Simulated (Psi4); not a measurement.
# UHF/def2-TZVPD (core potential, sweep point 4) run of BaF (SMILES [F][Ba])

Aim: the vertical electron affinity of BaF at UHF/def2-TZVPD (core potential, sweep point 4), from 2 runs. 

Program for the calculation: Psi4 1.11.

**1. Starting point**

The species is BaF (2 atoms), meant as a doublet with charge 0. As SMILES, `[F][Ba]`. Geometry: a GFN2-xTB relaxation, a rough one for these elements and not checked as a minimum.

Bond lengths: F1–Ba2 1.980 Å.

**2. The energy at UHF/def2-TZVPD (core potential, sweep point 4)**

File input.dat:

```
memory 1600 mb

molecule {
  0 2
  F      0.000000     0.000000     0.000000
  Ba     0.000000     0.000000     1.980320
  symmetry c1
}

set {
  basis     def2-TZVPD
  reference uhf
  puream    true
  scf_type  pk
  maxiter   150
}

e, wfn = energy('scf', return_wfn=True)
print_variables()
```

Started as:

```
$ psi4 -i input.dat -o output.dat -n 1
```

output.dat:

```text
[...]
    !!!  WARNING: ECP capability is in beta. Please check occupations closely.  !!!
[...]
  Running in c1 symmetry.
[...]
  Nuclear repulsion =   24.049622768188978
[...]
  Multiplicity = 2
[...]
  Nalpha       = 10
  Nbeta        = 9
[...]
    Number of basis functions: 80
[...]
   @UHF iter   1:  -124.54293470239014   -3.17556e-01   6.58263e-03 DIIS/ADIIS
[...]
   @UHF iter   9:  -124.65487784533457   -4.52879e-07   4.33590e-07 DIIS
[...]
   @S^2 Observed:                7.504668279E-01
[...]
    Orbital Energies [Eh]
    ---------------------
    Alpha Occupied:
       1A    -26.209480     2A     -1.612842     3A     -1.475581
       4A     -0.879542     5A     -0.868592     6A     -0.868592
       7A     -0.581257     8A     -0.581257     9A     -0.531624
      10A     -0.155564
    Alpha Virtual:
      11A      0.009212    12A      0.009212    13A      0.024988
      14A      0.059454    15A      0.059454    16A      0.075385
      17A      0.075385    18A      0.077714    19A      0.093549
      20A      0.099816    21A      0.099816    22A      0.128925
      23A      0.178557    24A      0.178557    25A      0.200744
[...]
  @UHF Final Energy:  -124.65487784533457
   => Energetics <=
    Nuclear Repulsion Energy =             24.0496227681889785
    One-Electron Energy =                -230.0457472686285314
    Two-Electron Energy =                  81.3412466551049818
    Total Energy =                       -124.6548778453345676
  UHF NO Occupations:
  HONO-2 :    8  A 1.9999257
  HONO-1 :    9  A 1.9999257
[...]
 Multipole Moments:
 ------------------------------------------------------------------------------------
     Multipole            Electronic (a.u.)      Nuclear  (a.u.)        Total (a.u.)
 ------------------------------------------------------------------------------------
 L = 1.  Multiply by 2.5417464519 to convert [e a0] to [Debye]
 Dipole X            :          0.0000029            0.0000000            0.0000029
 Dipole Y            :          0.0000029            0.0000000            0.0000029
 Dipole Z            :         25.4853598          -25.0709816            0.4143782
 Magnitude           :                                                    0.4143782
[...]
```

It took 2.4 s on 1 thread of Intel Xeon Platinum 8488C (Sapphire Rapids), shared host; peak memory 0.28 GiB.

**3. The singlet anion**

File job.inp:

```
memory 1600 MB

molecule m {
  -1 1
  F      0.000000     0.000000     0.000000
  Ba     0.000000     0.000000     1.980320
  symmetry c1
}

set basis def2-TZVPD
set reference rhf
set puream true
set scf_type pk

result, w = energy("hf", return_wfn=True)
```

Started as:

```
$ psi4 -i job.inp -o job.out -n 1
```

job.out:

```text
[...]
    !!!  WARNING: ECP capability is in beta. Please check occupations closely.  !!!
[...]
  Running in c1 symmetry.
[...]
  Nuclear repulsion =   24.049622768188978
[...]
  Multiplicity = 1
[...]
  Nalpha       = 10
  Nbeta        = 10
[...]
    Number of basis functions: 80
[...]
   @RHF iter   1:  -124.51574339982362   -2.90365e-01   6.66407e-03 ADIIS/DIIS
[...]
   @RHF iter   8:  -124.64939535123777   -9.04071e-07   9.00230e-07 DIIS
[...]
    Orbital Energies [Eh]
    ---------------------
    Doubly Occupied:
       1A    -26.073511     2A     -1.465034     3A     -1.333939
       4A     -0.731279     5A     -0.715224     6A     -0.715224
       7A     -0.446199     8A     -0.446199     9A     -0.393164
      10A     -0.001337
[...]
  @RHF Final Energy:  -124.64939535123777
   => Energetics <=
    Nuclear Repulsion Energy =             24.0496227681889785
    One-Electron Energy =                -232.7561753996197069
    Two-Electron Energy =                  84.0571572801929534
    Total Energy =                       -124.6493953512377715
[...]
 Multipole Moments:
 ------------------------------------------------------------------------------------
     Multipole            Electronic (a.u.)      Nuclear  (a.u.)        Total (a.u.)
 ------------------------------------------------------------------------------------
 L = 1.  Multiply by 2.5417464519 to convert [e a0] to [Debye]
 Dipole X            :         -0.0000002            0.0000000           -0.0000002
 Dipole Y            :         -0.0000002            0.0000000           -0.0000002
 Dipole Z            :         23.4856728          -25.0709816           -1.5853088
 Magnitude           :                                                    1.5853088
[...]
```

It took 2.5 s on 1 thread of Intel Xeon Platinum 8488C (Sapphire Rapids), shared host; peak memory 0.27 GiB.

**4. Results**

Level: UHF/def2-TZVPD (core potential, sweep point 4).

| quantity | value |
| --- | --- |
| doublet BaF: total energy | -124.65488 Eh |
| doublet BaF: dipole moment | 1.05 D |
| doublet BaF: HOMO energy (highest over α and β) | -4.23 eV |
| doublet BaF: LUMO energy (lowest over α and β) | 0.25 eV |
| doublet BaF: ⟨S²⟩ | 0.750 |
| singlet anion: total energy | -124.64940 Eh |
| singlet anion: HOMO energy | -0.04 eV |
| singlet anion: LUMO energy | 3.23 eV |
| singlet anion: HOMO–LUMO gap (to an unbound level, set by the basis) | 3.26 eV |
| vertical electron affinity (to the singlet anion) | -0.149 eV |

**Reading.** The anion lies 0.15 eV (14.4 kJ/mol) above the neutral: the electron isn't bound at this level, and such a value depends on the basis. Hartree–Fock misses the correlation that binds many anions.
